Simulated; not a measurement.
**ZrH₃+ (triplet): trial inputs and their diagnosis**

2 inputs are run for ZrH₃+ (triplet) as typed; the log has to tell whether the result can be used and what must change.

Computed with an electronic-structure code, Gaussian basis. Level: the settings change from run to run.

29 further runs of the same task are left out: 13 for a known fault of the program, 8 that didn't finish, 8 set aside as unsound or not needed.

**1. The system**

The geometry is a PBE0/def2-TZVP stationary point (not a proven minimum) of the parent state, kept for this charge and spin. No spin-orbit coupling is included. Elements past krypton take def2 core potentials.

4 atoms, charge 1, spin multiplicity 3.

Atoms are counted from 1 here; the program's logs count them from 0.

Bond lengths: Zr1–H2 1.860 Å, Zr1–H3 1.860 Å, Zr1–H4 1.860 Å. Angles: H2–Zr1–H3 120.0°, H2–Zr1–H4 120.0°, H3–Zr1–H4 120.0°.

**2. Attempt 1**

Input file in.yaml:

```yaml
crystal:
  periodic: [false, false, false]
  atoms:
    - {symbol: Zr, position_ang: [0.000000, 0.000000, 0.000000]}
    - {symbol: H, position_ang: [1.859864, 0.018007, 0.007700]}
    - {symbol: H, position_ang: [-0.945522, 1.601699, -0.004900]}
    - {symbol: H, position_ang: [-0.914341, -1.619706, -0.002800]}
basis:
  gaussian: {orbitals: def2-SVP}
total_charge: 1
magnetization: {spin_polarized: true, initial_magnetization: 3}
hamiltonian: {xc: {name: B3LYP}}
correlation: {method: ccsd, electrons: outside_noble_gas}
accuracy: high
```

Started as:

```console
$ dft run in.yaml --threads 1 --pin off --events-out ev --progress --plain --max-ram 2393MiB
```

Log:

```text
Error: a molecule whose nuclei and cores have a total charge of 15 cannot have a net charge of 1 together with 3 unpaired electrons
```

Wall time 0.03 s (1 thread of Arm Neoverse V1, shared host).

Diagnosis: The run was refused. The number of unpaired electrons doesn't fit the electron count. To mend it, make charge and initial_magnetization agree.

**3. Attempt 2**

Input file in.yaml:

```yaml
crystal:
  periodic: [false, false, false]
  atoms:
    - {symbol: Zr, position_ang: [0.000000, 0.000000, 0.000000]}
    - {symbol: H, position_ang: [1.859864, 0.018007, 0.007700]}
    - {symbol: H, position_ang: [-0.945522, 1.601699, -0.004900]}
    - {symbol: H, position_ang: [-0.914341, -1.619706, -0.002800]}
basis:
  gaussian: {orbitals: def2-SVP, point_charges: [{charge: -0.50, position_ang: [6.238, 0.486, 0.924]}]}
total_charge: 1
magnetization: {spin_polarized: false, initial_magnetization: 2}
hamiltonian: {xc: pbe}
correlation: {method: sc_nevpt2, electrons: outside_noble_gas, active_space: {window: {electrons: 4, orbitals: 4}}}
```

Launched as before.

Log:

```text
Error: invalid value for `correlation.active_space`: it starts from restricted Hartree–Fock orbitals; set hamiltonian.xc: hf without magnetization.spin_polarized
```

Wall time 0.03 s (1 thread of Arm Neoverse V1, shared host).

Diagnosis: The run was refused. An active space is asked on a functional's orbitals. Cure: start from Hartree-Fock.

**4. How the runs ended**

```tsv
attempt	level	ended	cause	time
1	CCSD/def2-SVP	refused	the number of unpaired electrons doesn't fit the electron count	0.03 s
2	NEVPT2(4,4)/def2-SVP	refused	an active space is asked on a functional's orbitals	0.03 s
```

2 refused.
